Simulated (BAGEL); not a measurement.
**H2S (hydrogen sulfide) at FCI/3-21G (density fitting with qzvpp-jkfit)**

Aim: the electronic atomisation energy of H2S (hydrogen sulfide) at FCI/3-21G (density fitting with qzvpp-jkfit), from 3 runs. 

The calculation is run with BAGEL 1.2.2.

13 further runs of the same task are left out: 13 set aside as unsound or not needed.

## Step 1: The system as given

H2S: 3 atoms, total charge 0, spin state singlet. SMILES: `S`. The coordinates come from a PBE0-D4/def2-TZVP relaxation.

Bond lengths: S1–H2 1.341 Å, S1–H3 1.341 Å. Angles: H2–S1–H3 92.3°.

## Step 2: A single-point energy at FCI/3-21G (density fitting with qzvpp-jkfit)

File calc.json:

```json
{ "bagel": [

{
  "title": "molecule",
  "basis": "3-21g",
  "df_basis": "qzvpp-jkfit",
  "angstrom": true,
  "geometry": [
    { "atom": "S", "xyz": [       0.495500,      -0.280600,       0.243900 ] },
    { "atom": "H", "xyz": [       0.097900,       0.997700,       0.162400 ] },
    { "atom": "H", "xyz": [      -0.593400,      -0.717100,      -0.406300 ] }
  ]
},

{ "title": "hf" },

{ "title": "fci", "nstate": 1, "ncore": 5 }

]}
```

Launch:

```console
$ BAGEL_NUM_THREADS=1 BAGEL calc.json > calc.out
```

The program printed:

```text
* using 1 threads per process

  ===============================================================
  ===============================================================

  *** Geometry ***

  { "atom" : "S", "xyz" : [      0.936359,     -0.530257,      0.460904 ] },
  { "atom" : "H", "xyz" : [      0.185004,      1.885380,      0.306892 ] },
  { "atom" : "H", "xyz" : [     -1.121363,     -1.355123,     -0.767796 ] },

  Number of auxiliary basis functions:      164

[... 21 lines left out ...]
    * SCF iteration converged.
[... 1 line left out ...]
    * Permanent dipole moment:
[... 16 lines left out ...]
  o single displacement lists (alpha)
      length:         17820
  o single displacement lists (beta)
      length:         17820

     guess   0:   closed 1111........         open ............

  === FCI iteration ===

      0  0      -396.70412147     7.79e-04      0.55
      1  0      -396.77623888     2.48e-04      0.89
      2  0      -396.78154935     6.66e-05      0.70
[... 10 lines of this table left out ...]
     13  0 *    -396.78191861     4.11e-11      0.55

     * ci vector, state   0, <S^2> = 0.0000
       2222........    -0.9762774181
       2.222.......     0.0654421178
       22.22.......     0.0591830490

    * METHOD: FCI                                  8.95

  ===============================================================
```

Wall time 9.3 s (1 thread of Intel Xeon Platinum 8259CL at 2.50GHz (Skylake/Cascade Lake), shared host); peak memory 0.39 GiB.

## Step 3: The H atom: the energy at UHF/3-21G (density fitting with qzvpp-jkfit)

File input.json:

```json
{ "bagel": [

{
  "title": "molecule",
  "basis": "3-21g",
  "df_basis": "qzvpp-jkfit",
  "angstrom": true,
  "geometry": [
    { "atom": "H", "xyz": [    0.000000,    0.000000,    0.000000 ] }
  ]
},
{ "title": "uhf", "nopen": 1 },
{ "title": "print", "file": "orbitals.molden", "orbitals": true }

]}
```

Run the same way, it converges to -0.49620 Eh (log not shown).

## Step 4: The S atom, same level

File calc.json:

```json
{ "bagel" : [

{
  "title" : "molecule",
  "basis" : "3-21g",
  "df_basis" : "qzvpp-jkfit",
  "angstrom" : true,
  "geometry" : [
    { "atom" : "S", "xyz" : [    0.000000,    0.000000,    0.000000 ] }
  ]
},
{ "title" : "hf" },
{ "title" : "fci", "nstate" : 1, "ncore" : 5, "nspin" : 2 }

]}
```

Run the same way, it converges to -395.57752 Eh (log not shown).

## Step 5: What came out

At FCI/3-21G (density fitting with qzvpp-jkfit), 5 core orbitals frozen:

| quantity | value |
| --- | --- |
| molecule: total energy | -396.78192 Eh |
| H atom: total energy | -0.49620 Eh |
| H atom: dipole moment | 0.00 D |
| H atom: ⟨S²⟩ | 0.750 |
| S atom: total energy | -395.57752 Eh |
| electronic atomisation energy | 5.769 eV |

**Reading.** Taking the molecule apart into free atoms costs 5.77 eV (557 kJ/mol), before zero-point energy and without spin-orbit coupling. The basis has no polarisation functions, which makes bonds too weak.
